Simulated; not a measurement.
## Molecular dynamics of Cs$_{3}$Ga$_{4}$Cl$_{16}$, charge -1

Input file:

```yaml
accuracy: low
crystal:
  lattice:
    - [12.043747, 0.0, 0.0]
    - [0.0, 7.25066, 0.0]
    - [0.0, 0.0, 9.657734]
  atoms:
    - { symbol: Cs, position: [0.29915104, 0.79066216, 0.67239406] }
    - { symbol: Cs, position: [0.80720319, 0.78472789, 0.77480656] }
    - { symbol: Cs, position: [0.67171382, 0.16439751, 0.23093833] }
    - { symbol: Ga, position: [0.93520585, 0.65145264, 0.34117916] }
    - { symbol: Ga, position: [0.5828439, 0.28846321, 0.82066751] }
    - { symbol: Ga, position: [0.08082999, 0.25843577, 0.78206475] }
    - { symbol: Ga, position: [0.42125789, 0.7881378, 0.16972359] }
    - { symbol: Cl, position: [0.24117402, 0.25655175, 0.65696518] }
    - { symbol: Cl, position: [0.25974073, 0.82029322, 0.06801274] }
    - { symbol: Cl, position: [0.42981162, 0.28832706, 0.93468622] }
    - { symbol: Cl, position: [0.46846809, 0.49795398, 0.21014412] }
    - { symbol: Cl, position: [0.56642497, 0.84391548, 0.02752577] }
    - { symbol: Cl, position: [0.0996796, 0.82838682, 0.39270258] }
    - { symbol: Cl, position: [0.97196029, 0.10317898, 0.65264537] }
    - { symbol: Cl, position: [0.01284394, 0.55653954, 0.77141354] }
    - { symbol: Cl, position: [0.405264, 0.96652315, 0.36335663] }
    - { symbol: Cl, position: [0.5812383, 0.57080269, 0.74864622] }
    - { symbol: Cl, position: [0.91468845, 0.73461804, 0.119923] }
    - { symbol: Cl, position: [0.96548433, 0.39249892, 0.422422] }
    - { symbol: Cl, position: [0.79288942, 0.80121922, 0.43416272] }
    - { symbol: Cl, position: [0.09667217, 0.12374511, 0.96749179] }
    - { symbol: Cl, position: [0.56244376, 0.06193297, 0.65896784] }
    - { symbol: Cl, position: [0.74626718, 0.21837309, 0.93491862] }
total_charge: -1
basis:
  ecutwfc: 420.0
kpoints:
  mp_grid: { grid: [1, 1, 1] }
hamiltonian:
  xc: pbe
scf:
  occupations: { method: fermi_dirac, width: 0.05 }
  lower_state_search: "off"
md:
  timestep: 2
  n_steps: 400
  ensemble: nve
  temperature: 1170.0
  initial_velocities: maxwell_boltzmann
  seed: 549342
```

Run as:

```bash
$ dft run input.yaml --threads 2 --pin off --max-ram 5120MiB --backend cpu --events-out ev --progress --plain --runs-dir out
```

It goes on from the last frame of an earlier run, with new velocities.

Output, in part (step lines):

```
md step     0: t =     0.00 fs  T =  1170.0 K  F+E_penalty+E_count = -49444.94442111 eV  E_kin = 3.327152 eV  conserved = -49441.61726873 eV  (10 SCF iters)
md step     1: t =     2.00 fs  T =  1184.3 K  F+E_penalty+E_count = -49444.98545081 eV  E_kin = 3.367862 eV  conserved = -49441.61758922 eV  (8 SCF iters)
md step     2: t =     4.00 fs  T =  1194.6 K  F+E_penalty+E_count = -49445.01507669 eV  E_kin = 3.397146 eV  conserved = -49441.61793102 eV  (8 SCF iters)
md step     3: t =     6.00 fs  T =  1199.1 K  F+E_penalty+E_count = -49445.02829243 eV  E_kin = 3.410034 eV  conserved = -49441.61825856 eV  (8 SCF iters)
md step     4: t =     8.00 fs  T =  1196.3 K  F+E_penalty+E_count = -49445.02045317 eV  E_kin = 3.401923 eV  conserved = -49441.61853056 eV  (8 SCF iters)
md step     5: t =    10.00 fs  T =  1184.8 K  F+E_penalty+E_count = -49444.98793360 eV  E_kin = 3.369234 eV  conserved = -49441.61869961 eV  (3 SCF iters)
md step     6: t =    12.00 fs  T =  1164.0 K  F+E_penalty+E_count = -49444.92886052 eV  E_kin = 3.310148 eV  conserved = -49441.61871242 eV  (3 SCF iters)
md step     7: t =    14.00 fs  T =  1134.2 K  F+E_penalty+E_count = -49444.84389465 eV  E_kin = 3.225376 eV  conserved = -49441.61851873 eV  (3 SCF iters)
[... lines left out ...]
md step   400: t =   800.00 fs  T =   921.9 K  F+E_penalty+E_count = -49444.23839752 eV  E_kin = 2.621701 eV  conserved = -49441.61669664 eV  (8 SCF iters)
```

The steps, from the saved trajectory:

| time (fs) | T (K) | potential energy less start (eV) | conserved less start (meV/atom) |
| --- | --- | --- | --- |
| 0.0 | 1170 | 0.000 | 0.00 |
| 26.0 | 920 | 0.712 | 0.11 |
| 52.0 | 1038 | 0.376 | 0.00 |
| 78.0 | 872 | 0.849 | 0.08 |
| 104.0 | 1336 | -0.473 | -0.02 |
| 130.0 | 1138 | 0.094 | 0.11 |
| 156.0 | 1179 | -0.027 | -0.01 |
| 182.0 | 815 | 1.012 | 0.08 |
| 208.0 | 1126 | 0.126 | 0.00 |
| 234.0 | 1189 | -0.053 | 0.01 |
| 260.0 | 1123 | 0.133 | -0.01 |
| 286.0 | 915 | 0.726 | 0.02 |
| 312.0 | 957 | 0.607 | 0.06 |
| 338.0 | 1312 | -0.404 | -0.02 |
| 364.0 | 1247 | -0.218 | 0.00 |
| 390.0 | 1035 | 0.385 | 0.01 |
| 416.0 | 857 | 0.891 | 0.08 |
| 442.0 | 1246 | -0.217 | -0.01 |
| 468.0 | 1143 | 0.077 | 0.05 |
| 494.0 | 1033 | 0.390 | 0.01 |
| 520.0 | 958 | 0.605 | 0.04 |
| 546.0 | 1132 | 0.108 | 0.04 |
| 572.0 | 1179 | -0.026 | 0.05 |
| 598.0 | 1187 | -0.048 | 0.01 |
| 624.0 | 1067 | 0.292 | 0.01 |
| 650.0 | 862 | 0.875 | 0.04 |
| 676.0 | 1151 | 0.052 | -0.05 |
| 702.0 | 1152 | 0.051 | 0.03 |
| 728.0 | 1117 | 0.152 | 0.03 |
| 754.0 | 961 | 0.597 | 0.07 |
| 780.0 | 1081 | 0.254 | -0.02 |

The run went to its last step. The conserved energy stayed within 0.11 meV per atom of its start (net change 0.025 meV per atom), so the integration is sound. A run of 0.8 ps of so small a system gives no equilibrium averages. Limits of this set-up: coarse k mesh, low accuracy level, charged cell in a uniform background, uncorrected.

Mean squared displacements from the first frame to the last, about the centre of mass: Cs 2.02 Å², Ga 1.19 Å², Cl 4.03 Å².

Last frame:

```xyz
23
Lattice="12.0437 0.0000 0.0000 0.0000 7.2507 0.0000 0.0000 0.0000 9.6577" Properties=species:S:1:pos:R:3
Cs 3.837 6.333 6.429
Cs 10.214 4.356 8.672
Cs 8.087 2.404 3.096
Ga 12.263 4.556 2.604
Ga 6.222 2.352 7.878
Ga 0.001 1.618 6.539
Ga 5.578 5.837 2.145
Cl 1.335 0.426 4.858
Cl 4.105 5.909 0.558
Cl 4.070 1.768 8.226
Cl 5.416 4.004 3.323
Cl 7.683 6.138 1.234
Cl 1.621 3.704 4.149
Cl 10.303 2.787 5.672
Cl 0.878 3.068 7.989
Cl 5.427 7.466 3.597
Cl 7.319 3.610 6.367
Cl 12.979 5.415 0.894
Cl 11.204 2.655 1.322
Cl 10.493 5.636 3.524
Cl -1.219 0.010 7.088
Cl 7.264 0.535 7.343
Cl 6.668 3.631 9.625
```

The run took 18 min on 2 threads of Arm Neoverse V1, on a shared host, peak memory 0.83 GiB.
